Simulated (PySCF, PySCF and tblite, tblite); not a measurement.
# C8H10N2: conformers and averaged spectra

Which conformers does C8H10N2 (`N#CC#CCCNC1CC1`) populate, and what do their averaged NMR parameters look like?

Programs: PySCF 2.14.0 with density-fitted response routines of our own, and tblite 0.8.0. All values are computed, except where a source is named. Atoms count from 0 throughout.

## Step 1: The molecule as given

20 atoms, charge 0, multiplicity 1; geometry from: MMFF94s geometry.

Bonds of the start (Å): C1–C2 1.54, C2–C3 1.20, C3–C4 1.48, C4–C5 1.55, C4–H10 1.09, C4–H11 1.09, C5–H12 1.10, C5–H13 1.10, C5–N6 1.47, C7–C8 1.49, C7–C9 1.50, C7–H15 1.10, C8–C9 1.50, C8–H16 1.09, C8–H17 1.08, C9–H18 1.08, C9–H19 1.09, N0–C1 1.16, N6–C7 1.47, N6–H14 1.02.

## Step 2: GFN2-xTB relaxation, conformer 1

What the job is given:

```
{"job": {"xc": "GFN2-xTB", "basis": "xTB", "kind": "relax"}, "charge": 0, "multiplicity": 1}
N      4.784500     2.377100    -0.544700
C      3.974000     1.599300    -0.247000
C      2.925000     0.548000     0.174000
C      2.087700    -0.251700     0.480800
C      1.074700    -1.252700     0.894900
C      0.156400    -1.660300    -0.279400
N     -0.662900    -0.576700    -0.834900
C     -1.743000    -0.147300     0.057500
C     -1.582800     1.061900     0.920900
C     -2.492100     1.113600    -0.275300
H      0.479100    -0.866500     1.721700
H      1.582400    -2.151000     1.260700
H     -0.489800    -2.485300     0.052600
H      0.782000    -2.055600    -1.096300
H     -0.074400     0.211900    -1.104500
H     -2.372400    -0.958100     0.452200
H     -2.049300     1.054900     1.903200
H     -0.662600     1.619400     0.877400
H     -3.559600     1.134400    -0.108100
H     -2.161900     1.695400    -1.131400
```

Run with:

```
$ OMP_NUM_THREADS=1 python ens_run.py task.json out
```

The driver reads the study from task.json and runs its stages one after another.

Output:

```text
step      E/eV     max force
  0    -759.58174    5.209
  1    -759.71552    6.866
  2    -760.05068    1.906
  3    -760.13166    2.673
  4    -760.13470    3.217
  5    -760.20017    0.767
  6    -760.22115    0.487
  7    -760.24047    0.673
  8    -760.24886    0.344
  9    -760.25370    0.151
 10    -760.25571    0.122
 11    -760.25696    0.093
 12    -760.25778    0.084
 13    -760.25867    0.082
 14    -760.25958    0.098
 15    -760.26037    0.071
 16    -760.26099    0.066
 17    -760.26156    0.070
 18    -760.26213    0.065
 19    -760.26263    0.058
 20    -760.26302    0.046
 21    -760.26334    0.040
 22    -760.26366    0.057
 23    -760.26397    0.054
 24    -760.26425    0.043
 25    -760.26451    0.035
 26    -760.26451    0.035
 27    -760.26464    0.049
 28    -760.26484    0.121
 29    -760.26503    0.033
 30    -760.26509    0.103
 31    -760.26525    0.063
 32    -760.26543    0.039
 33    -760.26559    0.048
 34    -760.26578    0.049
 35    -760.26600    0.050
 36    -760.26622    0.042
 37    -760.26644    0.035
 38    -760.26666    0.037
 39    -760.26686    0.046
 40    -760.26704    0.035
 41    -760.26722    0.037
 42    -760.26744    0.040
 43    -760.26772    0.049
 44    -760.26807    0.048
 45    -760.26843    0.049
 46    -760.26876    0.039
 47    -760.26900    0.043
 48    -760.26915    0.042
 49    -760.26928    0.026
 50    -760.26940    0.035
 51    -760.26951    0.032
 52    -760.26959    0.027
 53    -760.26964    0.016
 54    -760.26968    0.024
 55    -760.26974    0.026
 56    -760.26980    0.022
 57    -760.26986    0.022
 58    -760.26993    0.016
 59    -760.26999    0.021
 60    -760.27004    0.019
 61    -760.27009    0.016
 62    -760.27013    0.016
 63    -760.27017    0.014
 64    -760.27022    0.018
 65    -760.27029    0.023
 66    -760.27036    0.024
 67    -760.27044    0.019
 68    -760.27052    0.024
 69    -760.27060    0.029
 70    -760.27073    0.030
 71    -760.27092    0.039
 72    -760.27116    0.041
 73    -760.27141    0.041
 74    -760.27165    0.043
 75    -760.27192    0.039
 76    -760.27225    0.050
 77    -760.27258    0.051
 78    -760.27285    0.039
 79    -760.27308    0.035
 80    -760.27331    0.035
 81    -760.27352    0.036
 82    -760.27369    0.031
 83    -760.27381    0.023
 84    -760.27391    0.030
 85    -760.27403    0.033
 86    -760.27413    0.026
 87    -760.27421    0.023
 88    -760.27429    0.021
 89    -760.27440    0.034
 90    -760.27453    0.028
 91    -760.27464    0.034
 92    -760.27470    0.059
 93    -760.27473    0.049
 94    -760.27478    0.021
 95    -760.27480    0.074
 96    -760.27486    0.026
 97    -760.27489    0.029
 98    -760.27493    0.026
 99    -760.27496    0.025
100    -760.27499    0.017
101    -760.27502    0.017
102    -760.27504    0.012
103    -760.27506    0.013
104    -760.27509    0.018
105    -760.27512    0.021
106    -760.27515    0.013
107    -760.27516    0.010
108    -760.27518    0.010
109    -760.27519    0.016
110    -760.27521    0.016
111    -760.27523    0.010
112    -760.27524    0.007
113    -760.27525    0.009
114    -760.27526    0.012
115    -760.27529    0.013
116    -760.27531    0.012
117    -760.27533    0.010
118    -760.27534    0.011
119    -760.27536    0.011
120    -760.27537    0.009
121    -760.27539    0.010
122    -760.27540    0.009
123    -760.27541    0.009
124    -760.27543    0.009
125    -760.27544    0.009
126    -760.27545    0.008
127    -760.27546    0.006
128    -760.27547    0.005
129    -760.27547    0.005
130    -760.27548    0.006
131    -760.27548    0.005
132    -760.27548    0.003
```

Gain 0.694 eV; displacement 0.23 Å root mean square.

**GFN2-xTB relaxation, conformer 2**

What the job is given:

```
{"job": {"xc": "GFN2-xTB", "basis": "xTB", "kind": "relax"}, "charge": 0, "multiplicity": 1}
N      6.361600    -0.680100    -0.638800
C      5.228000    -0.436300    -0.459600
C      3.751100    -0.129300    -0.196100
C      2.581200     0.128000    -0.013900
C      1.160700     0.425500     0.236200
C      0.453100    -0.723400     0.958400
N     -0.936700    -0.433200     1.303500
C     -1.836100    -0.424500     0.160800
C     -3.229200     0.105700     0.342400
C     -2.244600     0.867900    -0.482800
H      0.671800     0.616700    -0.735700
H      1.079300     1.344800     0.820900
H      0.986500    -0.930500     1.906900
H      0.521700    -1.647400     0.368700
H     -0.999600     0.438200     1.844400
H     -1.770200    -1.301500    -0.477800
H     -4.041500    -0.397200    -0.167500
H     -3.513000     0.507100     1.307800
H     -2.379100     0.880200    -1.556600
H     -1.850000     1.799800    -0.079100
```

Output:

```text
step      E/eV     max force
  0    -759.60439    3.737
  1    -759.81974    4.591
  2    -760.04451    3.432
  3    -760.05042    4.384
  4    -760.16042    0.705
  5    -760.18359    0.654
  6    -760.20819    0.448
  7    -760.21914    0.260
  8    -760.22532    0.188
  9    -760.22953    0.140
 10    -760.23165    0.116
 11    -760.23318    0.085
 12    -760.23445    0.092
 13    -760.23577    0.089
 14    -760.23691    0.093
 15    -760.23778    0.073
 16    -760.23853    0.064
 17    -760.23930    0.064
 18    -760.24005    0.080
 19    -760.24067    0.058
 20    -760.24116    0.052
 21    -760.24160    0.061
 22    -760.24197    0.051
 23    -760.24223    0.034
 24    -760.24223    0.034
 25    -760.24232    0.030
 26    -760.24245    0.120
 27    -760.24249    0.124
 28    -760.24262    0.045
 29    -760.24277    0.041
 30    -760.24302    0.123
 31    -760.24315    0.189
 32    -760.24340    0.066
 33    -760.24356    0.044
 34    -760.24375    0.080
 35    -760.24397    0.090
 36    -760.24421    0.084
 37    -760.24442    0.042
 38    -760.24462    0.050
 39    -760.24486    0.088
 40    -760.24512    0.084
 41    -760.24536    0.042
 42    -760.24555    0.035
 43    -760.24571    0.052
 44    -760.24584    0.063
 45    -760.24596    0.046
 46    -760.24607    0.037
 47    -760.24619    0.058
 48    -760.24627    0.047
 49    -760.24632    0.018
 50    -760.24635    0.014
 51    -760.24638    0.030
 52    -760.24641    0.034
 53    -760.24645    0.021
 54    -760.24647    0.012
 55    -760.24649    0.016
 56    -760.24650    0.020
 57    -760.24652    0.012
 58    -760.24652    0.006
 59    -760.24653    0.008
 60    -760.24653    0.011
 61    -760.24654    0.009
 62    -760.24654    0.005
 63    -760.24655    0.006
 64    -760.24655    0.008
 65    -760.24656    0.008
 66    -760.24656    0.008
 67    -760.24657    0.007
 68    -760.24657    0.008
 69    -760.24658    0.006
 70    -760.24658    0.008
 71    -760.24659    0.008
 72    -760.24660    0.011
 73    -760.24661    0.012
 74    -760.24662    0.008
 75    -760.24663    0.010
 76    -760.24664    0.009
 77    -760.24665    0.008
 78    -760.24665    0.007
 79    -760.24666    0.007
 80    -760.24667    0.008
 81    -760.24667    0.009
 82    -760.24668    0.006
 83    -760.24668    0.005
 84    -760.24669    0.009
 85    -760.24670    0.014
 86    -760.24672    0.017
 87    -760.24673    0.011
 88    -760.24674    0.007
 89    -760.24675    0.007
 90    -760.24675    0.008
 91    -760.24676    0.011
 92    -760.24676    0.011
 93    -760.24676    0.012
 94    -760.24677    0.005
 95    -760.24677    0.007
 96    -760.24677    0.004
```

The energy fell by 0.642 eV, and the atoms moved 0.10 Å (root mean square).

## Step 3: GFN2-xTB relaxation, conformer 3

What the job is given:

```
{"job": {"xc": "GFN2-xTB", "basis": "xTB", "kind": "relax"}, "charge": 0, "multiplicity": 1}
N      5.109800     2.079600    -0.001800
C      4.293800     1.262300    -0.158000
C      3.236300     0.159000    -0.336500
C      2.391900    -0.681600    -0.496500
C      1.372300    -1.737700    -0.665400
C      0.027900    -1.369900    -0.024800
N     -0.634800    -0.264000    -0.728800
C     -1.918100     0.081500    -0.114900
C     -1.980500     1.067400     1.007200
C     -2.500900     1.445100    -0.350500
H      1.734300    -2.669800    -0.225600
H      1.227600    -1.939300    -1.739900
H      0.185000    -1.102600     1.040900
H     -0.610400    -2.254700    -0.051900
H     -0.019700     0.552000    -0.752600
H     -2.650400    -0.735800    -0.086600
H     -2.711600     0.902300     1.794700
H     -1.068900     1.527800     1.348200
H     -3.569500     1.529600    -0.486500
H     -1.919200     2.159400    -0.931800
```

Output:

```text
step      E/eV     max force
  0    -759.57008    4.702
  1    -759.73519    6.108
  2    -760.02491    2.147
  3    -760.03851    4.329
  4    -760.11932    1.772
  5    -760.15019    0.787
  6    -760.17225    0.417
  7    -760.19321    0.419
  8    -760.19880    0.214
  9    -760.20380    0.147
 10    -760.20549    0.123
 11    -760.20699    0.089
 12    -760.20802    0.095
 13    -760.20924    0.099
 14    -760.21044    0.114
 15    -760.21157    0.096
 16    -760.21253    0.079
 17    -760.21334    0.073
 18    -760.21401    0.071
 19    -760.21458    0.070
 20    -760.21509    0.069
 21    -760.21556    0.057
 22    -760.21596    0.064
 23    -760.21632    0.060
 24    -760.21668    0.050
 25    -760.21708    0.060
 26    -760.21746    0.057
 27    -760.21780    0.041
 28    -760.21810    0.043
 29    -760.21842    0.054
 30    -760.21876    0.054
 31    -760.21910    0.047
 32    -760.21944    0.059
 33    -760.21982    0.054
 34    -760.22022    0.053
 35    -760.22058    0.047
 36    -760.22084    0.042
 37    -760.22104    0.045
 38    -760.22122    0.031
 39    -760.22122    0.031
 40    -760.22129    0.052
 41    -760.22138    0.052
 42    -760.22145    0.026
 43    -760.22151    0.096
 44    -760.22162    0.071
 45    -760.22171    0.039
 46    -760.22180    0.025
 47    -760.22183    0.027
 48    -760.22188    0.017
 49    -760.22191    0.013
 50    -760.22194    0.019
 51    -760.22197    0.020
 52    -760.22200    0.014
 53    -760.22203    0.013
 54    -760.22206    0.014
 55    -760.22209    0.015
 56    -760.22212    0.016
 57    -760.22215    0.015
 58    -760.22218    0.019
 59    -760.22222    0.023
 60    -760.22227    0.016
 61    -760.22232    0.019
 62    -760.22238    0.020
 63    -760.22246    0.028
 64    -760.22253    0.026
 65    -760.22260    0.016
 66    -760.22265    0.016
 67    -760.22271    0.023
 68    -760.22277    0.026
 69    -760.22284    0.026
 70    -760.22291    0.026
 71    -760.22299    0.026
 72    -760.22311    0.035
 73    -760.22325    0.030
 74    -760.22337    0.030
 75    -760.22345    0.023
 76    -760.22351    0.028
 77    -760.22355    0.025
 78    -760.22359    0.014
 79    -760.22362    0.012
 80    -760.22365    0.025
 81    -760.22369    0.030
 82    -760.22372    0.026
 83    -760.22376    0.012
 84    -760.22380    0.017
 85    -760.22385    0.024
 86    -760.22390    0.028
 87    -760.22395    0.018
 88    -760.22399    0.014
 89    -760.22403    0.018
 90    -760.22407    0.020
 91    -760.22411    0.022
 92    -760.22417    0.021
 93    -760.22424    0.018
 94    -760.22431    0.021
 95    -760.22437    0.022
 96    -760.22442    0.018
 97    -760.22446    0.014
 98    -760.22450    0.013
 99    -760.22453    0.012
100    -760.22454    0.011
101    -760.22455    0.009
102    -760.22457    0.012
103    -760.22459    0.016
104    -760.22460    0.032
105    -760.22461    0.008
106    -760.22462    0.016
107    -760.22463    0.027
108    -760.22464    0.014
109    -760.22466    0.016
110    -760.22467    0.018
111    -760.22469    0.019
112    -760.22471    0.011
113    -760.22472    0.006
114    -760.22472    0.007
115    -760.22473    0.007
116    -760.22473    0.005
117    -760.22474    0.005
118    -760.22474    0.006
119    -760.22474    0.006
120    -760.22474    0.004
```

Relaxing gained 0.655 eV and moved the atoms by 0.16 Å on average (rms).

## Step 4: Shieldings, conformer 1: PBE0/6-31G*

What the job is given:

```
{"job": {"xc": "PBE0", "basis": "6-31G*", "kind": "nmr", "pop": true}, "charge": 0, "multiplicity": 1}
N      4.225677     2.470838    -0.573702
C      3.529703     1.623850    -0.226993
C      2.694778     0.627457     0.174318
C      1.968672    -0.259672     0.558536
C      1.046511    -1.295440     0.930359
C      0.159262    -1.711347    -0.274645
N     -0.656349    -0.664636    -0.838174
C     -1.660846    -0.128752     0.027060
C     -1.411120     1.047627     0.938407
C     -2.275220     1.196791    -0.283213
H      0.408614    -0.934583     1.742105
H      1.602847    -2.167265     1.284168
H     -0.505598    -2.514941     0.054980
H      0.798765    -2.097660    -1.072838
H     -0.079934     0.079541    -1.217793
H     -2.315579    -0.911835     0.394843
H     -1.883473     1.066224     1.909012
H     -0.436595     1.514481     0.917957
H     -3.339564     1.315153    -0.153759
H     -1.875699     1.754848    -1.116318
```

Output:

```text
coarse grid: 17016 points
cycle   1  E = -419.7538183724  dE =  1.626e+00  |g| = 5.215e-01  |ddm| = 5.184e+00
cycle   2  E = -419.6393213842  dE =  1.145e-01  |g| = 8.770e-01  |ddm| = 2.571e+00
cycle   3  E = -419.8120440245  dE = -1.727e-01  |g| = 2.331e-01  |ddm| = 1.936e+00
cycle   4  E = -419.8250560801  dE = -1.301e-02  |g| = 5.006e-02  |ddm| = 3.418e-01
cycle   5  E = -419.8256219375  dE = -5.659e-04  |g| = 1.608e-02  |ddm| = 8.531e-02
cycle   6  E = -419.8256613149  dE = -3.938e-05  |g| = 1.011e-02  |ddm| = 2.188e-02
cycle   7  E = -419.8256861920  dE = -2.488e-05  |g| = 1.965e-03  |ddm| = 9.884e-03
cycle   8  E = -419.8256870957  dE = -9.038e-07  |g| = 4.497e-04  |ddm| = 2.323e-03
final grid: 165368 points
cycle   9  E = -419.7403489144  dE = -4.766e-05  |g| = 9.092e-03  |ddm| = 4.064e-02
cycle  10  E = -419.7403447557  dE =  4.159e-06  |g| = 1.013e-02  |ddm| = 2.193e-02
cycle  11  E = -419.7403700098  dE = -2.525e-05  |g| = 2.132e-03  |ddm| = 1.169e-02
cycle  12  E = -419.7403710981  dE = -1.088e-06  |g| = 5.280e-04  |ddm| = 2.156e-03
cycle  13  E = -419.7403711629  dE = -6.478e-08  |g| = 9.753e-05  |ddm| = 7.515e-04
cycle  14  E = -419.7403711648  dE = -1.914e-09  |g| = 4.555e-05  |ddm| = 1.539e-04
cycle  15  E = -419.7403711652  dE = -3.965e-10  |g| = 1.943e-05  |ddm| = 7.527e-05
converged SCF energy = -419.7403711652

GIAO shielding tensors (ppm)
atom      isotropic    diamagn.    paramagn.     s11        s22        s33       span
  0 N        6.033     347.324    -341.291   -155.669   -153.386    327.155    482.825
  1 C       99.418     268.765    -169.347      4.147      4.583    289.525    285.379
  2 C      139.139     234.722     -95.582     72.584     78.084    266.751    194.167
  3 C      116.429     274.851    -158.422     25.392     28.865    295.032    269.641
  4 C      176.974     252.255     -75.281    157.585    179.739    193.597     36.011
  5 C      146.864     243.480     -96.616    123.399    148.316    168.878     45.479
  6 N      221.038     322.007    -100.969    179.944    220.548    262.622     82.678
  7 C      164.760     243.918     -79.159    132.976    145.015    216.287     83.311
  8 C      187.205     256.097     -68.893    156.043    183.361    222.209     66.166
  9 C      192.010     257.878     -65.867    164.033    186.405    225.593     61.561
 10 H       29.094      31.503      -2.409     26.185     28.868     32.229      6.045
 11 H       30.422      27.650       2.771     24.928     29.259     37.078     12.150
 12 H       29.400      30.091      -0.691     24.384     29.086     34.730     10.346
 13 H       29.111      30.190      -1.079     23.579     28.509     35.246     11.667
 14 H       32.249      35.183      -2.934     24.706     32.077     39.965     15.259
 15 H       30.517      30.550      -0.033     24.288     28.776     38.488     14.201
 16 H       31.875      31.798       0.078     26.326     27.716     41.584     15.259
 17 H       31.997      34.234      -2.237     27.017     29.271     39.702     12.685
 18 H       31.747      30.862       0.885     25.853     27.416     41.974     16.121
 19 H       32.073      32.796      -0.723     26.360     30.013     39.847     13.487
```

Wall time 26 s (1 thread of Arm Neoverse V1, shared host); peak memory 0.82 GiB.

This run: HOMO -6.24 eV, LUMO -0.89 eV; dipole 4.78 D.

(Part 1 of 4 ends here.)
